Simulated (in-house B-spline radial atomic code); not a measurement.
# Cn³⁺: density, ELF and screening along the radius

How do the shells of Cn³⁺ show in real space, and how much do the settings move them?

The numbers are computed with in-house B-spline radial atomic code version 1 (several methods, spin-polarised, as named in each step; spherical all-electron atom at the radial basis limit), except any that are marked as measured or tabulated.

### Step 1. The atom as given

* element: copernicium (Z = 112)
* charge: +3
* electrons: 109
* configuration: [Rn] 5f14 6d7 7s2
* nucleus: point (non-relativistic runs) or finite (X2C runs)

Outer shells as boxes (Hund's rule):

[Rn] 5f14 6d7 7s2
```
[Rn] core
5f [↑↓][↑↓][↑↓][↑↓][↑↓][↑↓][↑↓]
6d [↑↓][↑↓][↑ ][↑ ][↑ ]
7s [↑↓]
```

Where spins are not typed, each open shell is filled with up spins first.

The configuration is taken from the isoelectronic series, and need not be the lowest at this charge.

### Step 2. LDA (VWN5), non-rel.

Settings of the run:

```ini
Z = 112
electrons = 109.0
configuration = [Rn] 5f14 6d7 7s2
hamiltonian = nr
method = lda,vwn
spin_polarised = True
```

Run with:

```
$ python run_scf.py task.json out
```

The settings of every run stand in task.json; they run in order.

From the run's result record (rounded, not every field):

```text
status: converged
scf [iteration, energy, orbital gradient]:
  - [1, -40910.8432339, 1.3]
  - [2, -40913.3982355, 0.743]
  - [3, -40927.1627445, 0.0602]
  - [4, -40927.2585168, 0.0205]
  - [5, -40927.267278, 0.00669]
  - [6, -40927.2687552, 0.000915]
  - [7, -40927.26876, 5.61e-05]
  - [8, -40927.26876, 2.21e-05]
  - [9, -40927.26876, 3.38e-06]
  - [10, -40927.26876, 1.25e-07]
energy [hartree]: {"total": -40927.26876, "kinetic": 40918.2244569, "nuclear": -96871.9167123, "coulomb": 15612.8059997, "xc": -586.382504344}
orbitals [hartree, bohr; first row names the columns]:
  - ["name", "occ", "eps", "<r>", "<r^2>", "<1/r>", "r_max", "density_at_nucleus", "spin_orbit_zeta"]
  - ["1s up", 1.0, -5552.9422, 0.013488, 0.00024295, 111.39, 0.0089628, 442330.0, "-"]
  - ["1s down", 1.0, -5552.9419, 0.013488, 0.00024295, 111.39, 0.0089628, 442330.0, "-"]
  - ["2s up", 1.0, -1003.8228, 0.056048, 0.0036765, 26.635, 0.048238, 50523.0, "-"]
  - ["2s down", 1.0, -1003.8167, 0.056048, 0.0036765, 26.635, 0.048238, 50523.0, "-"]
  - ["2p up", 3.0, -977.68843, 0.047149, 0.0026848, 26.697, 0.037232, "-", 151.91]
  - ["2p down", 3.0, -977.68331, 0.047149, 0.0026848, 26.697, 0.037232, "-", 151.91]
  - ["3s up", 1.0, -271.43327, 0.13749, 0.021509, 10.671, 0.12884, 12117.0, "-"]
  - ["3s down", 1.0, -271.43008, 0.13749, 0.021509, 10.671, 0.12884, 12118.0, "-"]
  - ["3p up", 3.0, -258.03687, 0.12976, 0.019432, 10.651, 0.1202, "-", 35.748]
  - ["3p down", 3.0, -258.03388, 0.12975, 0.019432, 10.651, 0.1202, "-", 35.748]
  - ["3d up", 5.0, -232.90835, 0.11156, 0.014441, 10.627, 0.092886, "-", 6.1814]
  - ["3d down", 5.0, -232.90427, 0.11156, 0.014441, 10.627, 0.092887, "-", 6.1813]
  - ["4s up", 1.0, -77.479661, 0.28383, 0.090469, 5.0208, 0.27412, 3525.1, "-"]
  - ["4s down", 1.0, -77.475178, 0.28383, 0.090465, 5.0209, 0.27412, 3525.2, "-"]
  - ["4p up", 3.0, -70.865995, 0.28062, 0.089049, 4.9582, 0.26944, "-", 10.12]
  - ["4p down", 3.0, -70.861336, 0.28062, 0.089045, 4.9582, 0.26944, "-", 10.12]
  - ["4d up", 5.0, -58.401813, 0.27156, 0.084422, 4.8372, 0.2552, "-", 1.6391]
  - ["4d down", 5.0, -58.396567, 0.27156, 0.084419, 4.8373, 0.2552, "-", 1.6391]
  - ["5s up", 1.0, -19.910254, 0.55418, 0.3426, 2.4844, 0.53564, 1043.0, "-"]
  - ["5s down", 1.0, -19.90102, 0.55414, 0.34253, 2.4844, 0.53566, 1042.9, "-"]
  - ["5p up", 3.0, -17.012263, 0.56696, 0.36003, 2.4036, 0.54355, "-", 2.8642]
  - ["5p down", 3.0, -17.002742, 0.56688, 0.35989, 2.4037, 0.54358, "-", 2.8643]
  - ["4f up", 7.0, -40.815919, 0.2499, 0.071717, 4.6625, 0.20877, "-", 0.39162]
  - ["4f down", 7.0, -40.811011, 0.24989, 0.071712, 4.6625, 0.20877, "-", 0.39164]
  - ["5d up", 5.0, -11.734306, 0.59763, 0.40373, 2.23, 0.56027, "-", 0.41413]
  - ["5d down", 5.0, -11.723549, 0.59738, 0.40332, 2.2306, 0.56028, "-", 0.41433]
  - ["6s up", 1.0, -4.3142501, 1.1505, 1.4706, 1.1366, 1.0758, 235.47, "-"]
  - ["6s down", 1.0, -4.2565587, 1.1479, 1.4648, 1.1404, 1.0733, 237.67, "-"]
  - ["6p up", 3.0, -3.3374621, 1.2388, 1.7116, 1.0482, 1.1394, "-", 0.578]
  - ["6p down", 3.0, -3.2757694, 1.2368, 1.7076, 1.0512, 1.1365, "-", 0.58307]
  - ["5f up", 7.0, -4.9708142, 0.67936, 0.53369, 1.8985, 0.59538, "-", 0.073798]
  - ["5f down", 7.0, -4.9549178, 0.67799, 0.53124, 1.9015, 0.59524, "-", 0.074035]
  - ["6d up", 5.0, -1.7754753, 1.5187, 2.6055, 0.84314, 1.3292, "-", 0.059215]
  - ["6d down", 2.0, -1.711852, 1.5259, 2.6364, 0.84073, 1.3273, "-", 0.059003]
  - ["7s up", 1.0, -1.1513977, 2.5686, 7.3067, 0.48896, 2.371, 42.431, "-"]
  - ["7s down", 1.0, -1.1252955, 2.6047, 7.5094, 0.48038, 2.3972, 40.3, "-"]
sum_r [bohr^k]: {"-1": 864.9278, "1": 56.58691, "2": 63.53517}
density_at_nucleus [bohr^-3]: 1019641.0
spin_density_at_nucleus [bohr^-3]: -0.362692
mass_velocity [hartree]: -13740.13
darwin [hartree]: 9552.476
radius_at_0.001 [bohr]: 4.017
radius_enclosing_fraction [bohr]: {"0.5": 0.3167, "0.9": 1.238, "0.99": 2.678}
slater [hartree]:
  F0(6d up,6d up): 0.59304
  F2(6d up,6d up): 0.3216
  F4(6d up,6d up): 0.21858
  F0(6d up,6d down): 0.59171
  F2(6d up,6d down): 0.32034
  F4(6d up,6d down): 0.21753
  F0(6d up,7s up): 0.41172
  G2(6d up,7s up): 0.068507
  F0(6d up,7s down): 0.407
  F0(6d down,6d down): 0.59039
  F2(6d down,6d down): 0.3191
  F4(6d down,6d down): 0.2165
  F0(6d down,7s up): 0.4113
  F0(6d down,7s down): 0.4066
  G2(6d down,7s down): 0.067787
  F0(7s up,7s up): 0.35004
  F0(7s up,7s down): 0.34763
  F0(7s down,7s down): 0.3453
```

Run time: 0.73 s. Hardware: 1 thread, shared host.

radius_at_0.001 is where the density falls to 0.001 electrons per bohr³.

Fields along the radius, from the same record (one point in 2):

| r (bohr) | 4πr²n (1/bohr) | ELF | screened charge r·V (e) | reduced gradient s | 4πr²(n↑−n↓) |
| --- | --- | --- | --- | --- | --- |
| 0.00284 | 54.76 | 0.9976 | 109.6 | 0.4422 | -0.00002 |
| 0.00451 | 95.34 | 0.9933 | 108.2 | 0.4954 | -0.00005 |
| 0.00715 | 135.0 | 0.9687 | 106.2 | 0.5801 | -0.0001160 |
| 0.0113 | 145.9 | 0.7755 | 103.2 | 0.6695 | -0.0001025 |
| 0.0180 | 138.4 | 0.3519 | 98.96 | 0.5174 | 0.002126 |
| 0.0285 | 181.1 | 0.5565 | 92.92 | 0.2616 | 0.02179 |
| 0.0453 | 214.4 | 0.6515 | 84.68 | 0.3879 | 0.1040 |
| 0.0718 | 193.6 | 0.4057 | 74.22 | 0.2719 | 0.1804 |
| 0.114 | 214.9 | 0.6443 | 61.49 | 0.3207 | -0.0006850 |
| 0.181 | 163.5 | 0.4071 | 47.54 | 0.2087 | 0.2618 |
| 0.287 | 136.2 | 0.6505 | 33.81 | 0.4549 | 0.02571 |
| 0.455 | 73.72 | 0.4698 | 21.90 | 0.1474 | 0.6558 |
| 0.721 | 49.37 | 0.5272 | 12.32 | 0.5215 | -0.02873 |
| 1.14 | 20.54 | 0.5556 | 6.670 | 0.4375 | 2.385 |
| 1.81 | 6.712 | 0.4293 | 3.918 | 0.8798 | 1.693 |
| 2.88 | 1.274 | 0.3681 | 3.117 | 1.490 | 0.1279 |
| 4.56 | 0.07206 | 0.5469 | 3.003 | 6.027 | -0.003084 |
| 7.24 | 0.0001742 | 0.06561 | 3.000 | 68.12 | -0.00002 |

### Step 3. PBE, non-rel.

Settings of the run:

```ini
Z = 112
electrons = 109.0
configuration = [Rn] 5f14 6d7 7s2
hamiltonian = nr
method = pbe,pbe
spin_polarised = True
```

Main fields:

```text
status: converged
iterations: 10
energy [hartree]: {"total": -40939.9109305, "kinetic": 40933.3168377, "nuclear": -96887.9263443, "coulomb": 15613.8059737, "xc": -599.107397618}
orbitals [hartree, bohr; first row names the columns]:
  - ["name", "occ", "eps", "<r>"]
  - ["1s up", 1.0, -5555.6424, 0.013483]
  - ["1s down", 1.0, -5555.6423, 0.013483]
  - ["2s up", 1.0, -1004.1852, 0.056031]
  - ["2s down", 1.0, -1004.1787, 0.056031]
  - ["2p up", 3.0, -977.85284, 0.047143]
  - ["2p down", 3.0, -977.84772, 0.047142]
  - ["3s up", 1.0, -271.51732, 0.13745]
  - ["3s down", 1.0, -271.51463, 0.13745]
  - ["3p up", 3.0, -258.0647, 0.12973]
  - ["3p down", 3.0, -258.06222, 0.12973]
  - ["3d up", 5.0, -232.91164, 0.11155]
  - ["3d down", 5.0, -232.90764, 0.11156]
  - ["4s up", 1.0, -77.513463, 0.28359]
  - ["4s down", 1.0, -77.509811, 0.28358]
  - ["4p up", 3.0, -70.877634, 0.28043]
  - ["4p down", 3.0, -70.873651, 0.28042]
  - ["4d up", 5.0, -58.396964, 0.27142]
  - ["4d down", 5.0, -58.392033, 0.27142]
  - ["5s up", 1.0, -19.936569, 0.55396]
  - ["5s down", 1.0, -19.92812, 0.55398]
  - ["5p up", 3.0, -17.028237, 0.56678]
  - ["5p down", 3.0, -17.01979, 0.56677]
  - ["4f up", 7.0, -40.799684, 0.24982]
  - ["4f down", 7.0, -40.794973, 0.24981]
  - ["5d up", 5.0, -11.737977, 0.59744]
  - ["5d down", 5.0, -11.728799, 0.59725]
  - ["6s up", 1.0, -4.3061166, 1.1521]
  - ["6s down", 1.0, -4.2423378, 1.1486]
  - ["6p up", 3.0, -3.3308569, 1.2402]
  - ["6p down", 3.0, -3.2615047, 1.2374]
  - ["5f up", 7.0, -4.9620803, 0.67922]
  - ["5f down", 7.0, -4.9480451, 0.67774]
  - ["6d up", 5.0, -1.7706433, 1.5168]
  - ["6d down", 2.0, -1.697694, 1.5249]
  - ["7s up", 1.0, -1.1372719, 2.579]
  - ["7s down", 1.0, -1.108275, 2.6174]
sum_r [bohr^k]: {"-1": 865.0708, "1": 56.59672, "2": 63.63068}
```

Wall time 0.42 s (1 thread, shared host).

The record's radial tables, every 4th point:

| r (bohr) | 4πr²n (1/bohr) | ELF | screened charge r·V (e) | reduced gradient s | 4πr²(n↑−n↓) |
| --- | --- | --- | --- | --- | --- |
| 0.00285 | 55.08 | 0.9975 | 109.6 | 0.4425 | -0.00004 |
| 0.00717 | 135.2 | 0.9683 | 106.2 | 0.5808 | -0.0001624 |
| 0.0180 | 138.4 | 0.3517 | 98.95 | 0.5174 | 0.001936 |
| 0.0454 | 214.3 | 0.6503 | 84.63 | 0.3887 | 0.1040 |
| 0.114 | 214.9 | 0.6446 | 61.49 | 0.3209 | -0.0007982 |
| 0.288 | 135.3 | 0.6473 | 33.71 | 0.4593 | 0.02156 |
| 0.724 | 48.84 | 0.5219 | 12.26 | 0.5264 | -0.03984 |
| 1.82 | 6.578 | 0.4236 | 3.902 | 0.8914 | 1.669 |
| 4.58 | 0.07347 | 0.5788 | 3.003 | 5.879 | -0.003462 |

### Step 4. Hartree-Fock, non-rel.

Changes to the settings of step 3:

```diff
@@ -4,3 +4,3 @@
 hamiltonian = nr
-method = pbe,pbe
+method = hf
 spin_polarised = True
```

Main fields:

```text
status: converged
iterations: 11
energy [hartree]: {"total": -40934.7407204, "kinetic": 40934.7407516, "nuclear": -96887.1454454, "coulomb": 15611.2461321, "exact_exchange": -593.582158685}
orbitals [hartree, bohr; first row names the columns]:
  - ["name", "occ", "eps", "<r>"]
  - ["1s up", 1.0, -5586.5757, 0.013483]
  - ["1s down", 1.0, -5586.5755, 0.013483]
  - ["2s up", 1.0, -1017.813, 0.056015]
  - ["2s down", 1.0, -1017.7998, 0.056015]
  - ["2p up", 3.0, -990.20136, 0.047166]
  - ["2p down", 3.0, -990.18803, 0.047166]
  - ["3s up", 1.0, -278.6124, 0.13733]
  - ["3s down", 1.0, -278.60619, 0.13733]
  - ["3p up", 3.0, -264.54707, 0.12974]
  - ["3p down", 3.0, -264.54182, 0.12974]
  - ["3d up", 5.0, -238.5735, 0.11167]
  - ["3d down", 5.0, -238.56419, 0.11167]
  - ["4s up", 1.0, -81.355936, 0.28263]
  - ["4s down", 1.0, -81.347967, 0.28262]
  - ["4p up", 3.0, -74.353023, 0.27968]
  - ["4p down", 3.0, -74.343976, 0.27967]
  - ["4d up", 5.0, -61.29617, 0.27082]
  - ["4d down", 5.0, -61.28052, 0.27085]
  - ["5s up", 1.0, -21.913341, 0.55318]
  - ["5s down", 1.0, -21.8909, 0.55329]
  - ["5p up", 3.0, -18.772947, 0.56647]
  - ["5p down", 3.0, -18.748644, 0.56658]
  - ["4f up", 7.0, -42.914871, 0.24927]
  - ["4f down", 7.0, -42.907432, 0.24926]
  - ["5d up", 5.0, -13.062959, 0.59752]
  - ["5d down", 5.0, -13.030686, 0.59803]
  - ["6s up", 1.0, -5.0327876, 1.1609]
  - ["6s down", 1.0, -4.8442021, 1.1532]
  - ["6p up", 3.0, -3.9088909, 1.2497]
  - ["6p down", 3.0, -3.6672956, 1.2433]
  - ["5f up", 7.0, -5.6240384, 0.67916]
  - ["5f down", 7.0, -5.5980117, 0.67592]
  - ["6d up", 5.0, -2.0561791, 1.5057]
  - ["6d down", 2.0, -1.9321892, 1.5209]
  - ["7s up", 1.0, -1.2159867, 2.6465]
  - ["7s down", 1.0, -1.177982, 2.7093]
sum_r [bohr^k]: {"-1": 865.0638, "1": 56.72131, "2": 64.38436}
```

It took 0.72 s on 1 thread, shared host.

The record's radial tables, every 4th point:

| r (bohr) | 4πr²n (1/bohr) | ELF | screened charge r·V (e) | reduced gradient s | 4πr²(n↑−n↓) |
| --- | --- | --- | --- | --- | --- |
| 0.00287 | 55.61 | 0.9975 | 109.5 | 0.4430 | -0.00008 |
| 0.00725 | 135.9 | 0.9670 | 106.1 | 0.5832 | -0.0003198 |
| 0.0183 | 138.7 | 0.3463 | 98.77 | 0.5042 | 0.001377 |
| 0.0462 | 213.5 | 0.6401 | 84.28 | 0.3938 | 0.1133 |
| 0.117 | 212.0 | 0.6356 | 60.73 | 0.3345 | -0.02031 |
| 0.294 | 129.3 | 0.6245 | 33.16 | 0.4821 | 0.006071 |
| 0.743 | 45.70 | 0.4884 | 11.86 | 0.5437 | -0.06033 |
| 1.88 | 5.828 | 0.3906 | 3.827 | 0.9473 | 1.499 |
| 4.73 | 0.06925 | 0.7519 | 3.003 | 5.905 | -0.005609 |

### Step 5. PBEsol, non-rel.

Changes to the settings of step 4:

```diff
@@ -4,3 +4,3 @@
 hamiltonian = nr
-method = hf
+method = pbesol
 spin_polarised = True
```

Main fields:

```text
status: converged
iterations: 10
energy [hartree]: {"total": -40933.3521824, "kinetic": 40926.1762546, "nuclear": -96880.1272273, "coulomb": 15613.1013174, "xc": -592.502527145}
orbitals [hartree, bohr; first row names the columns]:
  - ["name", "occ", "eps", "<r>"]
  - ["1s up", 1.0, -5554.4619, 0.013485]
  - ["1s down", 1.0, -5554.4617, 0.013485]
  - ["2s up", 1.0, -1004.0148, 0.056038]
  - ["2s down", 1.0, -1004.0085, 0.056038]
  - ["2p up", 3.0, -977.74756, 0.047146]
  - ["2p down", 3.0, -977.74245, 0.047146]
  - ["3s up", 1.0, -271.47464, 0.13747]
  - ["3s down", 1.0, -271.47174, 0.13747]
  - ["3p up", 3.0, -258.04075, 0.12974]
  - ["3p down", 3.0, -258.03806, 0.12974]
  - ["3d up", 5.0, -232.8981, 0.11156]
  - ["3d down", 5.0, -232.89406, 0.11156]
  - ["4s up", 1.0, -77.495659, 0.28369]
  - ["4s down", 1.0, -77.491677, 0.28368]
  - ["4p up", 3.0, -70.867633, 0.28051]
  - ["4p down", 3.0, -70.86338, 0.2805]
  - ["4d up", 5.0, -58.393949, 0.27149]
  - ["4d down", 5.0, -58.388891, 0.27148]
  - ["5s up", 1.0, -19.922208, 0.55406]
  - ["5s down", 1.0, -19.913541, 0.55405]
  - ["5p up", 3.0, -17.017754, 0.56687]
  - ["5p down", 3.0, -17.008982, 0.56683]
  - ["4f up", 7.0, -40.801871, 0.24986]
  - ["4f down", 7.0, -40.797079, 0.24985]
  - ["5d up", 5.0, -11.732711, 0.59754]
  - ["5d down", 5.0, -11.723016, 0.59733]
  - ["6s up", 1.0, -4.307685, 1.1516]
  - ["6s down", 1.0, -4.2459453, 1.1483]
  - ["6p up", 3.0, -3.3319165, 1.2398]
  - ["6p down", 3.0, -3.2649882, 1.2371]
  - ["5f up", 7.0, -4.9623528, 0.67934]
  - ["5f down", 7.0, -4.9476733, 0.6779]
  - ["6d up", 5.0, -1.7713801, 1.5176]
  - ["6d down", 2.0, -1.7008579, 1.525]
  - ["7s up", 1.0, -1.1400521, 2.5697]
  - ["7s down", 1.0, -1.1116619, 2.6094]
sum_r [bohr^k]: {"-1": 865.0011, "1": 56.58601, "2": 63.54413}
```

Wall time 0.41 s (1 thread, shared host).

Fields along the radius, from the same record (one point in 4):

| r (bohr) | 4πr²n (1/bohr) | ELF | screened charge r·V (e) | reduced gradient s | 4πr²(n↑−n↓) |
| --- | --- | --- | --- | --- | --- |
| 0.00284 | 54.79 | 0.9976 | 109.6 | 0.4422 | -0.00003 |
| 0.00716 | 135.1 | 0.9685 | 106.2 | 0.5805 | -0.0001371 |
| 0.0180 | 138.4 | 0.3518 | 98.95 | 0.5174 | 0.001958 |
| 0.0453 | 214.4 | 0.6516 | 84.68 | 0.3880 | 0.1036 |
| 0.114 | 214.9 | 0.6445 | 61.49 | 0.3208 | -0.0008006 |
| 0.287 | 136.3 | 0.6509 | 33.81 | 0.4554 | 0.02471 |
| 0.722 | 49.20 | 0.5256 | 12.30 | 0.5237 | -0.03667 |
| 1.82 | 6.586 | 0.4238 | 3.899 | 0.8885 | 1.672 |
| 4.57 | 0.07195 | 0.5586 | 3.003 | 5.954 | -0.003415 |

### Step 6. LDA (VWN5), X2C

Settings of the run:

```ini
Z = 112
electrons = 109.0
configuration = [Rn] 5f14 6d7 7s2
hamiltonian = x2c
method = lda,vwn
spin_polarised = True
nucleus = fermi
rms_radius = 6.071585889341805
mass_number = 285
atomic_mass = 285.177227
speed_of_light = 137.035999084
```

Main fields:

```text
status: converged
iterations: 10
energy [hartree]: {"total": -46996.6708075, "kinetic": 67029.2199259, "nuclear": -130077.450437, "coulomb": 16742.1513196, "xc": -690.591616457}
orbitals [hartree, bohr; first row names the columns]:
  - ["name", "occ", "eps", "<r>"]
  - ["1s up", 1.0, -7010.4877, 0.0087627]
  - ["1s down", 1.0, -7010.4876, 0.0087627]
  - ["2s up", 1.0, -1426.5301, 0.039954]
  - ["2s down", 1.0, -1426.5252, 0.039954]
  - ["2p up", 3.0, -1092.1861, 0.040313]
  - ["2p down", 3.0, -1092.1815, 0.040313]
  - ["3s up", 1.0, -383.14534, 0.10676]
  - ["3s down", 1.0, -383.14278, 0.10676]
  - ["3p up", 3.0, -293.7168, 0.11538]
  - ["3p down", 3.0, -293.71423, 0.11538]
  - ["3d up", 5.0, -231.83915, 0.10813]
  - ["3d down", 5.0, -231.83538, 0.10813]
  - ["4s up", 1.0, -110.16919, 0.22938]
  - ["4s down", 1.0, -110.16491, 0.22938]
  - ["4p up", 3.0, -81.060134, 0.25537]
  - ["4p down", 3.0, -81.056022, 0.25537]
  - ["4d up", 5.0, -57.923851, 0.26637]
  - ["4d down", 5.0, -57.919162, 0.26637]
  - ["5s up", 1.0, -29.440609, 0.45365]
  - ["5s down", 1.0, -29.431763, 0.45365]
  - ["5p up", 3.0, -19.657313, 0.52064]
  - ["5p down", 3.0, -19.648753, 0.52062]
  - ["4f up", 7.0, -37.591034, 0.25317]
  - ["4f down", 7.0, -37.586597, 0.25316]
  - ["5d up", 5.0, -11.331012, 0.59314]
  - ["5d down", 5.0, -11.321493, 0.59291]
  - ["6s up", 1.0, -6.358323, 0.92874]
  - ["6s down", 1.0, -6.3244461, 0.9263]
  - ["6p up", 3.0, -3.7051467, 1.1441]
  - ["6p down", 3.0, -3.6510216, 1.1407]
  - ["5f up", 7.0, -4.0563274, 0.71047]
  - ["5f down", 7.0, -4.0399195, 0.70858]
  - ["6d up", 5.0, -1.5946103, 1.5686]
  - ["6d down", 2.0, -1.5311067, 1.5774]
  - ["7s up", 1.0, -1.4758522, 2.1046]
  - ["7s down", 1.0, -1.4287856, 2.13]
sum_r [bohr^k]: {"-1": 1263.767, "1": 54.36195, "2": 57.38094}
```

It took 0.55 s on 1 thread, shared host.

Fields along the radius, from the same record (one point in 4):

| r (bohr) | 4πr²n (1/bohr) | ELF | screened charge r·V (e) | reduced gradient s | 4πr²(n↑−n↓) |
| --- | --- | --- | --- | --- | --- |
| 0.00270 | 194.4 | 0.9964 | 109.0 | 0.8039 | -0.0001362 |
| 0.00668 | 183.2 | 0.8327 | 105.5 | 0.8506 | -0.0004419 |
| 0.0165 | 167.4 | 0.3950 | 98.50 | 0.3442 | 0.001490 |
| 0.0409 | 209.4 | 0.5654 | 85.15 | 0.4924 | 0.09127 |
| 0.101 | 226.2 | 0.6817 | 63.62 | 0.3436 | 0.02872 |
| 0.250 | 163.9 | 0.6901 | 36.80 | 0.3626 | 0.1421 |
| 0.618 | 63.70 | 0.6047 | 14.59 | 0.3832 | 0.1426 |
| 1.53 | 10.60 | 0.5095 | 4.366 | 0.6631 | 2.460 |
| 3.78 | 0.1242 | 0.07558 | 3.004 | 5.417 | 0.01086 |

### Step 7. Results

| run | total energy (hartree) | highest level (eV) | radius holding 50 / 90 / 99 % (bohr) | radius at n = 0.001 (bohr) | ELF minima on the full grid (bohr) |
| --- | --- | --- | --- | --- | --- |
| LDA (VWN5), non-rel. | -40927.2688 | -30.621 | 0.317 / 1.24 / 2.68 | 4.02 | 0.018, 0.072, 0.18, 0.36, 0.91, 2.3 |
| PBE, non-rel. | -40939.9109 | -30.158 | 0.317 / 1.24 / 2.68 | 4.03 | 0.018, 0.072, 0.18, 0.36, 0.91, 2.3 |
| Hartree-Fock, non-rel. | -40934.7407 | -32.055 | 0.316 / 1.24 / 2.72 | 4.10 | 0.018, 0.073, 0.15, 0.37, 0.94, 2.4 |
| PBEsol, non-rel. | -40933.3522 | -30.250 | 0.317 / 1.24 / 2.68 | 4.02 | 0.018, 0.072, 0.18, 0.36, 0.91, 2.3 |
| LDA (VWN5), X2C | -46996.6708 | -38.879 | 0.306 / 1.19 / 2.45 | 3.65 | 0.013, 0.051, 0.16, 0.39, 0.97 |

**Reading.** In the first run ELF has 6 minima on the grid, which mark the borders between shells. On the record's full grid the screened charge (r times the electrostatic potential) falls from 111.8 near the nucleus to 3.00 at 9.1 bohr; far out it tends to the net charge, 3. The radius that holds 99 % of the electrons runs from 2.45 bohr (LDA (VWN5), X2C) to 2.72 bohr (Hartree-Fock, non-rel.). The grid is coarse (about 26 % a step), so the places of minima are rough. For X2C runs ELF uses the non-relativistic kinetic energy density, and the fields carry no picture-change correction.

Members of this set that are not shown: 2 used exact exchange with fractional occupations of an open shell, which is unsound here.
